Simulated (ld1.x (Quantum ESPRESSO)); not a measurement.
**Pseudopotential generation for terbium: PAW, PBE**

Do these settings give a usable potential? It is generated, then checked for transferability, scattering, ghosts and hardness.

Program: ld1.x (Quantum ESPRESSO) 7.5. Reference atom: PBE, scalar-relativistic, spherical and spin-unpolarised. All values are calculated.

### Step 1. The design

The settings as typed:

```
element                 : terbium (Tb, Z = 65)
type                    : PAW
frozen core             : [Kr]
valence charge          : 29
reference configuration : 4d10 4f9 5s2 5p6 5d0 6s0 6p0 (charge +2)
partial waves           : 5s (bound): rcut 1.70, rcutus 1.90 bohr; 6s (bound, empty): rcut 1.70, rcutus 1.90 bohr; 5p (bound): rcut 2.50, rcutus 2.70 bohr; 6p (bound, empty): rcut 2.50, rcutus 2.70 bohr; 4d (bound): rcut 1.10, rcutus 1.25 bohr; 5d (bound, empty): rcut 1.10, rcutus 1.25 bohr; 4f (bound): rcut 1.00, rcutus 1.35 bohr; 4f channel at -0.75 Ry: rcut 1.00, rcutus 1.35 bohr
local potential         : all-electron potential smoothed inside 1.75 bohr (lloc = -2)
core correction         : a·sin(br)/r model core inside 0.60 bohr
augmentation charge     : PSQ, inside the norm-conserving radii
```

### Step 2. Generating the potential

Contents of Tb.in:

```
 &input
   title='Tb', zed=65., rel=1, dft='PBE', iswitch=3,
   config='[Xe] 4f9 5d0 6s0 6p0',
   nld=4, rlderiv=2.95, eminld=-14.0, emaxld=5.0, deld=0.04
 /
 &inputp
   pseudotype=3, lpaw=.true., tm=.true., lloc=-2, rcloc=1.75,
   nlcc=.true., rcore=0.60,
   which_augfun='PSQ', rmatch_augfun_nc=.true.,
   file_pseudopw='Tb.UPF', file_wfcaegen='ae.wfc', file_wfcncgen='nc.wfc', file_beta='beta', file_chi='chi', file_wfcusgen='us.wfc'
 /
8
5S  1  0   2.00   0.00  1.70  1.90  0.0
6S  2  0   0.00   0.00  1.70  1.90  0.0
5P  2  1   6.00   0.00  2.50  2.70  0.0
6P  3  1   0.00   0.00  2.50  2.70  0.0
4D  3  2  10.00   0.00  1.10  1.25  0.0
5D  4  2   0.00   0.00  1.10  1.25  0.0
4F  4  3   9.00   0.00  1.00  1.35  0.0
4F  4  3   0.00  -0.75  1.00  1.35  0.0
 &test
   configts(1)='4d10 4f9 5s2 5p6 5d0 6s0 6p0'
 /
```

Command:

```
$ ld1.x < Tb.in > Tb.out
```

Output in Tb.out (without the banner and most projector matrices):

```text
     Program LD1 v.7.5
     --------------------------- All-electron run ----------------------------

     Tb
     scalar relativistic calculation

     atomic number is 65.00
     dft =PBE   lsd =0 sic =0 latt =0  beta=0.20 tr2=1.0E-14
     Exchange-correlation= PBE
                           (   1   4   3   4   0   0   0)
     mesh =1263 r(mesh) =  99.54529 a.u. xmin = -7.00 dx = 0.01250
     1 Ry =  13.60569312 eV, c = 137.03599908

     n l     nl                  e(Ry)          e(Ha)          e(eV)
     1 0     1S 1( 2.00)     -3812.8265     -1906.4133    -51876.1475
     2 0     2S 1( 2.00)      -632.8856      -316.4428     -8610.8476
     2 1     2P 1( 6.00)      -562.4439      -281.2219     -7652.4391
     3 0     3S 1( 2.00)      -141.1531       -70.5766     -1920.4860
     3 1     3P 1( 6.00)      -119.4333       -59.7167     -1624.9734
     4 0     4S 1( 2.00)       -28.7661       -14.3830      -391.3821
     4 1     4P 1( 6.00)       -21.6179       -10.8089      -294.1259
     3 2     3D 1(10.00)       -91.1530       -45.5765     -1240.1999
     5 0     5S 1( 2.00)        -4.5144        -2.2572       -61.4211
     5 1     5P 1( 6.00)        -2.8437        -1.4219       -38.6911
     4 2     4D 1(10.00)       -11.8110        -5.9055      -160.6971
     4 3     4F 1( 9.00)        -1.2365        -0.6183       -16.8238
     5 2     5D 1( 0.00)        -0.9987        -0.4993       -13.5878
     6 0     6S 1( 0.00)        -1.0534        -0.5267       -14.3328
     6 1     6P 1( 0.00)        -0.7392        -0.3696       -10.0568

     final scf error:  8.0E-15 reached in  31 iterations

     Etot =  -23416.590081 Ry,  -11708.295041 Ha, -318598.938634 eV

     Ekin =   25205.626224 Ry,   12602.813112 Ha,  342940.015373 eV
     Encl =  -57165.593627 Ry,  -28582.796813 Ha, -777777.524077 eV
     Eh   =    9054.550742 Ry,    4527.275371 Ha,  123193.438756 eV
     Exc  =    -511.173420 Ry,    -255.586710 Ha,   -6954.868686 eV

     normalization and overlap integrals

     s(1S/1S) =  1.000000  <r> =   0.0215  <r2> =    0.0006  r(max) =   0.0136
     s(2S/2S) =  1.000000  <r> =   0.0915  <r2> =    0.0099  r(max) =   0.0772
     s(2P/2P) =  1.000000  <r> =   0.0809  <r2> =    0.0080  r(max) =   0.0632
     s(3S/3S) =  1.000000  <r> =   0.2393  <r2> =    0.0655  r(max) =   0.2205
     s(3P/3P) =  1.000000  <r> =   0.2381  <r2> =    0.0657  r(max) =   0.2150
     s(4S/4S) =  1.000000  <r> =   0.5415  <r2> =    0.3309  r(max) =   0.5031
     s(4P/4P) =  1.000000  <r> =   0.5737  <r2> =    0.3744  r(max) =   0.5289
     s(3D/3D) =  1.000000  <r> =   0.2165  <r2> =    0.0551  r(max) =   0.1761
     s(5S/5S) =  1.000000  <r> =   1.3251  <r2> =    1.9764  r(max) =   1.1772
     s(5P/5P) =  1.000000  <r> =   1.5607  <r2> =    2.7670  r(max) =   1.3507
     s(4D/4D) =  1.000000  <r> =   0.6239  <r2> =    0.4520  r(max) =   0.5491
     s(4F/4F) =  1.000000  <r> =   0.8936  <r2> =    1.0849  r(max) =   0.5561
     s(5D/5D) =  1.000000  <r> =   2.4851  <r2> =    7.2370  r(max) =   1.9408
     s(6S/6S) =  1.000000  <r> =   3.4242  <r2> =   13.0916  r(max) =   3.0821
     s(6P/6P) =  1.000000  <r> =   4.2003  <r2> =   19.7517  r(max) =   3.7645

     ------------------------ End of All-electron run ------------------------

     --------------------- Generating PAW atomic setup --------------------

      Generating local potential from pseudized AE potential:
      Matching radius rcloc =   1.7500
      Enforcing V''(0)=0 (lloc=-2)

      Local pseudo, rcloc= 1.734 Estimated cut-off energy=    10.49 Ry

      Computing core charge for nlcc:

       r > 0.61 : true rho core
       r < 0.61 : rho core = a sin(br)/r    a=  44.80  b=   4.05

      Integrated core pseudo-charge :  10.07
      Wfc-us  5S rcutus= 1.917  Estimated cut-off energy=    14.57 Ry
      Wfc-us  6S rcutus= 1.917  Estimated cut-off energy=    28.50 Ry
      Wfc-us  5P rcutus= 2.720  Estimated cut-off energy=    11.75 Ry
      Wfc-us  6P rcutus= 2.720  Estimated cut-off energy=    22.19 Ry
      Wfc-us  4D rcutus= 1.253  Estimated cut-off energy=    79.95 Ry
      Wfc-us  5D rcutus= 1.253  Estimated cut-off energy=    65.62 Ry
      Wfc-us  4F rcutus= 1.351  Estimated cut-off energy=    86.92 Ry
      Wfc-us  4F rcutus= 1.351  Estimated cut-off energy=    93.52 Ry

     Required augmentation: PSQ   radius:    2.700000

     Q pseudized with Bessel functions
     Expected ecutrho=     593.7746 due to l1=  2   l2=  3

     Estimated PAW energy =-1279.293074 Ryd

     The PAW screened D coefficients
     5.44391     2.23777     0.00000     0.00000     0.00000     0.00000
     0.00000     0.00000
     2.23777     0.89783     0.00000     0.00000     0.00000     0.00000
     0.00000     0.00000
     0.00000     0.00000    -0.73229     1.17480     0.00000     0.00000
     0.00000     0.00000
     0.00000     0.00000     1.17480     0.97711     0.00000     0.00000
     0.00000     0.00000
     0.00000     0.00000     0.00000     0.00000   -14.45790    -0.56022
     0.00000     0.00000
     0.00000     0.00000     0.00000     0.00000    -0.56022     0.01120
     0.00000     0.00000
     0.00000     0.00000     0.00000     0.00000     0.00000     0.00000
    -4.31061    -2.26161
     0.00000     0.00000     0.00000     0.00000     0.00000     0.00000
    -2.26161    -1.18422

     The PAW descreened D coefficients (US)
    -1.20824    -0.74867     0.00000     0.00000     0.00000     0.00000
     0.00000     0.00000
    -0.74867    -0.17311     0.00000     0.00000     0.00000     0.00000
     0.00000     0.00000
     0.00000     0.00000     3.18213    -0.83271     0.00000     0.00000
     0.00000     0.00000
     0.00000     0.00000    -0.83271    -5.45264     0.00000     0.00000
     0.00000     0.00000
     0.00000     0.00000     0.00000     0.00000    -5.51374     1.36215
     0.00000     0.00000
     0.00000     0.00000     0.00000     0.00000     1.36215     0.45252
     0.00000     0.00000
     0.00000     0.00000     0.00000     0.00000     0.00000     0.00000
     1.38000     1.02602
     0.00000     0.00000     0.00000     0.00000     0.00000     0.00000
     1.02602     0.71542

     ------------------- End of pseudopotential generation -------------------

     [... the all-electron block is printed once more ...]


     Computing logarithmic derivative in   2.95023
     Computing logarithmic derivative in   2.95023
     Computing the partial wave expansion
     R is outside the sphere for l=    0 j= 0.00
     R is outside the sphere for l=    0 j= 0.00
     R is outside the sphere for l=    1 j= 0.00
     R is outside the sphere for l=    1 j= 0.00
     R is outside the sphere for l=    2 j= 0.00
     R is outside the sphere for l=    2 j= 0.00
     R is outside the sphere for l=    3 j= 0.00
     R is outside the sphere for l=    3 j= 0.00

     ---------------------- Testing the pseudopotential ----------------------

     Tb
     scalar relativistic calculation

     atomic number is 65.00   valence charge is 29.00
     dft = SLA  PW   PBX  PBC   lsd =0 sic =0 latt =0  beta=0.20 tr2=1.0E-14
     mesh =1263 r(mesh) =  99.54529 xmin = -7.00 dx = 0.01250

     n l     nl             e AE (Ry)        e PS (Ry)    De AE-PS (Ry)
     3 2     4D   1(10.00)      -11.81102      -11.81102        0.00000
     4 3     4F   1( 9.00)       -1.23653       -1.23653        0.00000
     1 0     5S   1( 2.00)       -4.51437       -4.51437        0.00000
     2 1     5P   1( 6.00)       -2.84375       -2.84375        0.00000
     4 2     5D   1( 0.00)       -0.99868       -0.99868       -0.00001
     2 0     6S   1( 0.00)       -1.05344       -1.05344       -0.00000
     3 1     6P   1( 0.00)       -0.73916       -0.73917        0.00001

     eps = 2.0E-16  iter =  6

     Etot =  -23416.590081 Ry,  -11708.295041 Ha, -318598.938634 eV
     Etotps = -1279.293072 Ry,    -639.646536 Ha,  -17405.668946 eV

     Ekin =    1214.797022 Ry,     607.398511 Ha,   16528.155484 eV
     Encl =   -2693.475905 Ry,   -1346.737953 Ha,  -36646.606603 eV
     Ehrt =     710.559228 Ry,     355.279614 Ha,    9667.650797 eV
     Ecxc =    -511.173415 Ry,    -255.586708 Ha,   -6954.868624 eV
     (Ecc =     -28.169045 Ry,     -14.084523 Ha,    -383.259383 eV)

     ---------------------- End of pseudopotential test ----------------------
```

It took 3.4 s on 1 thread of Neoverse-V1, shared host. This counts the later configuration tests of the new file too.

All-electron and pseudo partial waves u(r) = r·R(r), from the program's wave files:

```tsv
r (bohr)	5d AE	5d PS	4f AE	4f PS
0.135	0.1799	0.0000	0.1732	0.0018
0.270	-0.0383	0.0009	0.6464	0.0253
0.405	-0.2529	0.0069	0.9691	0.1071
0.540	-0.2564	0.0267	1.0680	0.2625
0.675	-0.1290	0.0700	1.0317	0.4600
0.810	0.0404	0.1422	0.9394	0.6324
0.945	0.2047	0.2402	0.8325	0.7193
1.080	0.3452	0.3513	0.7292	0.7078
1.215	0.4570	0.4571	0.6358	0.6354
1.350	0.5414	0.5414	0.5534	0.5534
1.485	0.6014	0.6014	0.4819	0.4819
1.620	0.6411	0.6411	0.4200	0.4200
1.755	0.6643	0.6643	0.3665	0.3665
1.890	0.6741	0.6741	0.3204	0.3204
2.025	0.6735	0.6735	0.2805	0.2805
2.160	0.6649	0.6649	0.2461	0.2461
2.295	0.6502	0.6502	0.2162	0.2162
2.430	0.6310	0.6310	0.1902	0.1902
2.565	0.6084	0.6084	0.1677	0.1677
2.700	0.5836	0.5836	0.1480	0.1480
2.835	0.5572	0.5572	0.1308	0.1308
2.970	0.5298	0.5298	0.1157	0.1157
3.105	0.5019	0.5019	0.1024	0.1024
3.240	0.4737	0.4737	0.0907	0.0907
3.375	0.4455	0.4455	0.0804	0.0804
3.510	0.4178	0.4178	0.0712	0.0712
```

### Step 3. Configuration tests

Contents of Tb.test.in:

```
 &input
   title='Tb', zed=65., rel=1, dft='PBE', iswitch=2,
   config='[Xe] 4f9 5d0 6s0 6p0'
 /
 &test
   file_pseudo='Tb.UPF', nconf=8,
   configts(1)='4d10 4f9 5s2 5p6 5d0 6s0 6p0',
   configts(2)='4d10 4f9 5s2 5p6 5d0 6s2 6p0',
   configts(3)='4d10 4f9 5s2 5p6 5d0 6s1 6p0',
   configts(4)='4d10 4f8 5s2 5p6 5d0 6s0 6p0',
   configts(5)='4d10 4f9 5s2 5p5 5d0 6s2 6p0',
   configts(6)='4d10 4f8 5s2 5p6 5d1 6s1 6p0',
   configts(7)='4d10 4f8 5s2 5p6 5d0 6s2 6p0',
   configts(8)='4d10 4f9 5s2 5p6 5d0.5 6s1.5 6p0'
 /
```

Command:

```
$ ld1.x < Tb.test.in > Tb.test.out
```

Tb.test.out, the pseudopotential blocks, each with the warnings that came before it:

```text
     ---------------------- Testing the pseudopotential ----------------------

     Tb
     scalar relativistic calculation

     atomic number is 65.00   valence charge is 29.00
     dft =SLA  PW   PBX  PBC   lsd =0 sic =0 latt =0  beta=0.20 tr2=1.0E-14
     mesh =1263 r(mesh) =  99.54529 xmin = -7.00 dx = 0.01250

     n l     nl             e AE (Ry)        e PS (Ry)    De AE-PS (Ry)
     3 2     4D   1(10.00)      -11.81102      -11.81102        0.00000
     4 3     4F   1( 9.00)       -1.23653       -1.23653        0.00000
     1 0     5S   1( 2.00)       -4.51437       -4.51437        0.00000
     2 1     5P   1( 6.00)       -2.84375       -2.84375        0.00000
     4 2     5D   1( 0.00)       -0.99868       -0.99868       -0.00001
     2 0     6S   1( 0.00)       -1.05344       -1.05344       -0.00000
     3 1     6P   1( 0.00)       -0.73916       -0.73917        0.00001

     eps = 2.0E-16  iter =  6

     Etot =  -23416.590081 Ry,  -11708.295041 Ha, -318598.938634 eV
     Etotps = -1279.293072 Ry,    -639.646536 Ha,  -17405.668946 eV

     Ekin =    1214.797022 Ry,     607.398511 Ha,   16528.155484 eV
     Encl =   -2693.475905 Ry,   -1346.737953 Ha,  -36646.606603 eV
     Ehrt =     710.559228 Ry,     355.279614 Ha,    9667.650797 eV
     Ecxc =    -511.173415 Ry,    -255.586708 Ha,   -6954.868624 eV
     (Ecc =     -28.169045 Ry,     -14.084523 Ha,    -383.259383 eV)

     ---------------------- End of pseudopotential test ----------------------

     ---------------------- Testing the pseudopotential ----------------------

     Tb
     [...]
     n l     nl             e AE (Ry)        e PS (Ry)    De AE-PS (Ry)
     3 2     4D   1(10.00)      -10.79833      -10.79966        0.00133
     4 3     4F   1( 9.00)       -0.22265       -0.22341        0.00076
     1 0     5S   1( 2.00)       -3.48997       -3.48988       -0.00008
     2 1     5P   1( 6.00)       -1.82491       -1.82485       -0.00006
     4 2     5D   1( 0.00)       -0.09556       -0.09558        0.00002
     2 0     6S   1( 2.00)       -0.27228       -0.27233        0.00006
     3 1     6P   1( 0.00)       -0.08613       -0.08612       -0.00001

     eps = 5.5E-15  iter = 14

     Etot =  -23417.890058 Ry,  -11708.945029 Ha, -318616.625721 eV
     Etotps = -1280.593577 Ry,    -640.296788 Ha,  -17423.363224 eV
     dEtot_ae =      -1.299977 Ry
     dEtot_ps =      -1.300505 Ry,   Delta E=       0.000529 Ry

     [...]
     ---------------------- End of pseudopotential test ----------------------

     ---------------------- Testing the pseudopotential ----------------------

     Tb
     [...]
     n l     nl             e AE (Ry)        e PS (Ry)    De AE-PS (Ry)
     3 2     4D   1(10.00)      -11.26428      -11.26522        0.00094
     4 3     4F   1( 9.00)       -0.68946       -0.69002        0.00056
     1 0     5S   1( 2.00)       -3.96157       -3.96157        0.00001
     2 1     5P   1( 6.00)       -2.29533       -2.29532       -0.00000
     4 2     5D   1( 0.00)       -0.51132       -0.51132        0.00000
     2 0     6S   1( 1.00)       -0.64230       -0.64231        0.00001
     3 1     6P   1( 0.00)       -0.39677       -0.39674       -0.00002

     eps = 8.1E-15  iter = 10

     Etot =  -23417.437082 Ry,  -11708.718541 Ha, -318610.462666 eV
     Etotps = -1280.140382 Ry,    -640.070191 Ha,  -17417.197198 eV
     dEtot_ae =      -0.847001 Ry
     dEtot_ps =      -0.847311 Ry,   Delta E=       0.000310 Ry

     [...]
     ---------------------- End of pseudopotential test ----------------------

     BEWARE! Errors in PS-KS equations
     Warning: n=1, l=0 expected 0 nodes, found 1
     Warning: n=2, l=0 expected 1 nodes, found 5
     Warning: n=2, l=1 expected 0 nodes, found 1
     ---------------------- Testing the pseudopotential ----------------------

     Tb
     [...]
     n l     nl             e AE (Ry)        e PS (Ry)    De AE-PS (Ry)
     3 2     4D   1(10.00)      -13.17055       -0.94925      -12.22130  !
     4 3     4F   1( 8.00)       -2.51531       -0.00213       -2.51318  !
     1 0     5S   1( 2.00)       -5.62160       -0.24984       -5.37176  !
     2 1     5P   1( 6.00)       -3.87641       -3.87641        0.00000
     4 2     5D   1( 0.00)       -1.82132       -1.82132        0.00000
     2 0     6S   1( 0.00)       -1.67715       -1.67715        0.00000
     3 1     6P   1( 0.00)       -1.27135       -1.27135        0.00000

     eps = 2.0E-16  iter = 34

     Etot =  -23414.730380 Ry,  -11707.365190 Ha, -318573.636102 eV
     Etotps =  -458.358545 Ry,    -229.179272 Ha,   -6236.285699 eV
     dEtot_ae =       1.859702 Ry
     dEtot_ps =     820.934527 Ry,   Delta E=    -819.074825 Ry

     [...]
     ---------------------- End of pseudopotential test ----------------------

     ---------------------- Testing the pseudopotential ----------------------

     Tb
     [...]
     n l     nl             e AE (Ry)        e PS (Ry)    De AE-PS (Ry)
     3 2     4D   1(10.00)      -11.63694      -11.62252       -0.01442  !
     4 3     4F   1( 9.00)       -1.05267       -1.04199       -0.01068  !
     1 0     5S   1( 2.00)       -4.31483       -4.31052       -0.00431
     2 1     5P   1( 5.00)       -2.61349       -2.61071       -0.00279
     4 2     5D   1( 0.00)       -0.70598       -0.70474       -0.00124
     2 0     6S   1( 2.00)       -0.75565       -0.75551       -0.00014
     3 1     6P   1( 0.00)       -0.46895       -0.46882       -0.00014

     eps = 3.9E-16  iter = 16

     Etot =  -23415.683605 Ry,  -11707.841802 Ha, -318586.605393 eV
     Etotps = -1278.386047 Ry,    -639.193024 Ha,  -17393.328249 eV
     dEtot_ae =       0.906476 Ry
     dEtot_ps =       0.907024 Ry,   Delta E=      -0.000548 Ry

     [...]
     ---------------------- End of pseudopotential test ----------------------
```

4 tests gave no usable energy difference (4d10 4f8 5s2 5p6 5d0 6s0 6p0; 4d10 4f8 5s2 5p6 5d1 6s1 6p0; 4d10 4f8 5s2 5p6 5d0 6s2 6p0; 4d10 4f9 5s2 5p6 5d0.5 6s1.5 6p0); the test run stopped with "negative rho".

The tests as a table, with energies relative to 4d10 4f9 5s2 5p6 5d0 6s0 6p0.

| valence configuration | charge | ΔE all-electron (eV) | error AE − PS (meV) |
| --- | --- | --- | --- |
| 4d10 4f9 5s2 5p6 5d0 6s2 6p0 | 0 | -17.687 | +7.2 |
| 4d10 4f9 5s2 5p6 5d0 6s1 6p0 | +1 | -11.524 | +4.2 |
| 4d10 4f9 5s2 5p5 5d0 6s2 6p0 | +1 | 12.333 | -7.5 |

### Step 4. Does it scatter like the atom?

Taken from the files of the generation run. The phase is arctan(r·u′/u) with u = r·R, unwrapped, with energies in Ry. A pole is an energy at which the radial function vanishes at the test radius. The pseudo phase is shifted by a multiple of π to meet the all-electron one at the reference energy. Levels narrower than the energy grid can be missing from the poles. Left out: p, where the overlap operator is not positive , so their phases aren't trusted. The last column is the largest difference on the grid between −1 and +1 Ry.

| channel | radius (bohr) | reference (Ry) | poles AE | poles PS | window around the reference with phases within 0.05 rad (Ry) | largest difference near zero (rad) |
| --- | --- | --- | --- | --- | --- | --- |
| s | 2.95 | -1.05 | -4.47, 1.44 | -4.47, 1.36 | below 2.8 | 0.005 |
| d | 2.95 | -1.00 | -0.30 | -0.30 | below 1.5 | 0.010 |
| f | 2.95 | -1.24 | -1.20, 2.50 | -1.20, 2.50 | below 4.6 | 0.000 |

Phases (rad) along the scan:

```tsv
E (Ry)	d AE	d PS	f AE	f PS
-14.00	1.477	1.477	1.479	1.479
-13.04	1.473	1.473	1.476	1.476
-12.08	1.469	1.469	1.472	1.472
-11.12	1.464	1.464	1.468	1.468
-10.16	1.458	1.458	1.463	1.463
-9.20	1.452	1.452	1.457	1.457
-8.24	1.444	1.444	1.451	1.451
-7.28	1.435	1.435	1.443	1.443
-6.32	1.423	1.423	1.433	1.433
-5.36	1.407	1.407	1.421	1.421
-4.40	1.383	1.383	1.405	1.405
-3.44	1.346	1.346	1.381	1.381
-2.48	1.268	1.268	1.344	1.344
-1.52	0.901	0.901	1.243	1.243
-0.56	-1.461	-1.461	-1.956	-1.956
0.40	-1.740	-1.736	-2.705	-2.705
1.36	-2.063	-2.030	-4.420	-4.420
2.32	-3.927	-3.741	-4.687	-4.686
3.28	-4.521	-4.482	-4.815	-4.812
4.24	-4.650	-4.626	-5.019	-5.002
```

### Step 5. Plane-wave convergence, by spherical Bessel functions

A separate test, outside the generator: the pseudo-atom's Hamiltonian at the reference potential is diagonalised in spherical Bessel functions j_l(qr) that vanish at 20 bohr, with q² up to the cutoff.

No cutoffs are read. The overlap operator is not positive in p (lowest eigenvalue -0.101), so the test is not defined there. The ghost test is not conclusive.

### Step 6. Summary of results

```
                                                quantity                                                          value
                                                 cutoffs                                                 not determined
                                            bound ghosts                                                 not determined
                            largest test error (AE − PS)  -7.5 meV, for 4d10 4f9 5s2 5p5 5d0 6s2 6p0 (4 tests unsolved)
largest phase difference near zero energy, channels read                                                      0.010 rad
         lowest eigenvalue of the overlap (Bessel basis)                                                     -0.101 (p)
               density cutoff estimated by the generator                                                         594 Ry
```

**Reading.** The overlap operator is not positive definite in p, so a plane-wave run would break down once the basis is large enough. By total energies transferability is good where solved: the largest error is 7.5 meV on 12.3 eV, for 4d10 4f9 5s2 5p5 5d0 6s2 6p0. The test run broke off, so later configurations gave nothing; the verdict rests on few tests. No cutoffs are read. Ghosts could not be judged. Near zero energy the phases of the channels with partial waves that could be evaluated agree within 0.010 rad. These are tests on the free atom; a crystal test is still owed.
